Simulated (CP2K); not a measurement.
# CH5BN2 (SMILES B1NCN1) at GFN1-xTB

What is the energy change on altering one bond length of CH5BN2 at GFN1-xTB? 

Program for the calculation: CP2K 2026.2.

2 further runs of the same task are left out: 1 that didn't finish, 1 set aside as unsound or not needed.

### Step 1. The molecule

CH5BN2: 9 atoms, total charge 0, spin state singlet. SMILES: `B1NCN1`. The shape is that of a PBE0-D4/def2-TZVP optimisation.

Bond lengths: B1–N2 1.430 Å, N2–C3 1.458 Å, B1–N4 1.430 Å, C3–N4 1.458 Å, B1–H5 1.191 Å, N2–H6 1.003 Å, C3–H7 1.097 Å, C3–H8 1.097 Å, N4–H9 1.003 Å. Some angles: B1–N2–C3 88.7°, N2–B1–N4 92.5°, N2–C3–N4 90.2°, B1–N4–C3 88.7°, B1–N2–H6 135.4°, C3–N2–H6 124.3°, N2–B1–H5 133.7°, N4–B1–H5 133.8°, N2–C3–H7 113.7°, N2–C3–H8 114.4°.

### Step 2. A single-point energy at GFN1-xTB

job.inp

```
&GLOBAL
    PROJECT job
    RUN_TYPE ENERGY
    PRINT_LEVEL MEDIUM
&END

&FORCE_EVAL
    METHOD QUICKSTEP
    &DFT
        CHARGE 0
        MULTIPLICITY 1
        &QS
            METHOD XTB
            EPS_DEFAULT 1.0E-10
            &XTB
                GFN_TYPE 1
                CHECK_ATOMIC_CHARGES F
            &END
        &END
        &POISSON
            PERIODIC NONE
            POISSON_SOLVER ANALYTIC
        &END
        &SCF
            SCF_GUESS ATOMIC
            EPS_SCF 1.0E-07
            MAX_SCF 80
            ADDED_MOS 2
            &DIAGONALIZATION
                ALGORITHM STANDARD
            &END
            &MIXING
                METHOD BROYDEN_MIXING
                ALPHA 0.2
                NBUFFER 8
            &END
        &END
        # extra output
        &PRINT
            &MOMENTS
                PERIODIC F
                REFERENCE COM
                MAX_MOMENT 1
            &END
            &MO ON
                ENERGIES T
                OCCUPATION_NUMBERS T
                NDIGITS 6
                &EACH
                    QS_SCF 0
                &END
                ADD_LAST NUMERIC
            &END
            &HIRSHFELD OFF
            &END
        &END
    &END
    &SUBSYS
        &CELL
            ABC [angstrom] 13.4 13.6 12.1
            PERIODIC NONE
        &END
        &COORD
            B      6.178550     7.631400     5.443800
            N      7.480550     7.077700     5.237100
            C      7.146750     6.025200     6.190000
            N      5.825150     6.611400     6.381500
            H      5.607050     8.579500     5.003400
            H      8.403150     7.449600     5.106500
            H      7.136650     5.020500     5.750900
            H      7.763550     6.023500     7.096600
            H      4.996850     6.083200     6.585000
        &END
    &END
&END
```

Run with:

```bash
$ OMP_NUM_THREADS=1 cp2k.psmp -i job.inp > job.out 2>&1
```

The log of the run:

```text
CP2K| version string:                                       CP2K version 2026.2
[...]
 GLOBAL| Method name                                                        CP2K
[...]
 GLOBAL| Run type                                                         ENERGY
[...]
                             - Atoms:                                          9
[...]
                             - Spherical basis functions:                     26
[...]
 Number of electrons:                                                         22
[...]
     1 NoMix/Diag. 0.20E+00    0.0     0.40776388       -12.5298723880 -1.25E+01
[...]
    35 Broy./Diag. 0.20E+00    0.0     0.00000004       -12.6133166104 -2.22E-08
  *** SCF run converged in    35 steps ***
[...]
 TB_DIPOLE| Moment [Debye]          0.44280311      -0.73459335       0.34164700
 TB_DIPOLE| Derivative [a.u.]       0.00000000       0.00000000       0.00000000
[...]
 ENERGY| Total FORCE_EVAL ( QS ) energy [hartree]            -12.613316610444642
[...]
```

Run time: 0.58 s. Hardware: 1 thread of Arm Neoverse N1, shared host; peak memory 0.15 GiB.

### Step 3. The distorted shape at the same level

gas.inp

```
&GLOBAL
    PROJECT gas
    RUN_TYPE ENERGY
    PRINT_LEVEL MEDIUM
&END
&FORCE_EVAL
    METHOD Quickstep
    &DFT
        CHARGE 0
        MULTIPLICITY 1
        &QS
            METHOD XTB
            EPS_DEFAULT 1.0E-10
            &XTB
                GFN_TYPE 1
                CHECK_ATOMIC_CHARGES F
            &END
        &END
        &POISSON
            PERIODIC NONE
            POISSON_SOLVER ANALYTIC
        &END
        &SCF
            SCF_GUESS ATOMIC
            EPS_SCF 1.0E-07
            MAX_SCF 80
            ADDED_MOS 2
            &DIAGONALIZATION
                ALGORITHM STANDARD
            &END
            &MIXING
                METHOD BROYDEN_MIXING
                ALPHA 0.2
                NBUFFER 8
            &END
        &END
        ! extra output
        &PRINT
            &MOMENTS
                PERIODIC F
                REFERENCE COM
                MAX_MOMENT 1
            &END
            &MO ON
                ENERGIES T
                OCCUPATION_NUMBERS T
                NDIGITS 6
                &EACH
                    QS_SCF 0
                &END
                ADD_LAST NUMERIC
            &END
            &HIRSHFELD OFF
            &END
        &END
    &END
    ! atoms, cell and kinds
    &SUBSYS
        &CELL
            ABC [angstrom] 13.9 13.6 12.1
            PERIODIC NONE
        &END
        &COORD
            B      6.677048     7.631400     5.443800
            N      7.979048     7.077700     5.237100
            C      7.645248     6.025200     6.190000
            N      6.323648     6.611400     6.381500
            H      6.105548     8.579500     5.003400
            H      8.901648     7.449600     5.106500
            H      7.635148     5.020500     5.750900
            H      8.262048     6.023500     7.096600
            H      4.998352     5.766271     6.707104
        &END
    &END
&END
```

Run with:

```bash
$ OMP_NUM_THREADS=1 cp2k.psmp -i gas.inp -o gas.out
```

The log of the run:

```text
CP2K| version string:                                       CP2K version 2026.2
[...]
 GLOBAL| Method name                                                        CP2K
[...]
 GLOBAL| Run type                                                         ENERGY
[...]
                             - Atoms:                                          9
[...]
                             - Spherical basis functions:                     26
[...]
 Number of electrons:                                                         22
[...]
     1 NoMix/Diag. 0.20E+00    0.0     0.99256147       -12.3923155504 -1.24E+01
[...]
    43 Broy./Diag. 0.20E+00    0.0     0.00000009       -12.5142041868  8.05E-08
  *** SCF run converged in    43 steps ***
[...]
 TB_DIPOLE| Moment [Debye]          0.77541537      -0.59695541       0.15430841
 TB_DIPOLE| Derivative [a.u.]       0.00000000       0.00000000       0.00000000
[...]
 ENERGY| Total FORCE_EVAL ( QS ) energy [hartree]            -12.514204186823850
[...]
```

Run time: 0.61 s. Hardware: 1 thread of Arm Neoverse N1, shared host; peak memory 0.15 GiB.

### Step 4. Summary of results

At GFN1-xTB:

| quantity | value |
| --- | --- |
| first shape: total energy | -12.61332 Eh |
| first shape: dipole moment (from atomic charges alone) | 0.92 D |
| first shape: HOMO energy | -10.67 eV |
| first shape: LUMO energy | -4.90 eV |
| first shape: HOMO–LUMO gap | 5.77 eV |
| first shape: dispersion energy | -5.76 kJ/mol |
| distorted shape: total energy | -12.51420 Eh |
| distorted shape: dipole moment (from atomic charges alone) | 0.99 D |
| distorted shape: HOMO energy | -10.70 eV |
| distorted shape: LUMO energy | -7.15 eV |
| distorted shape: HOMO–LUMO gap | 3.55 eV |
| distorted shape: dispersion energy | -6.26 kJ/mol |
| energy change with the N4–H9 bond stretched from 1.003 to 1.605 Å | 2.697 eV |

**Reading.** With the N4–H9 bond stretched from 1.003 to 1.605 Å the energy rises by 2.70 eV (260 kJ/mol). The first shape isn't relaxed at this level, so the change isn't measured from a minimum. The dipole (first shape) comes from point charges on the atoms alone, without atomic dipoles, so it is partial. The dipole (distorted shape) comes from point charges on the atoms alone, without atomic dipoles, so it is partial.
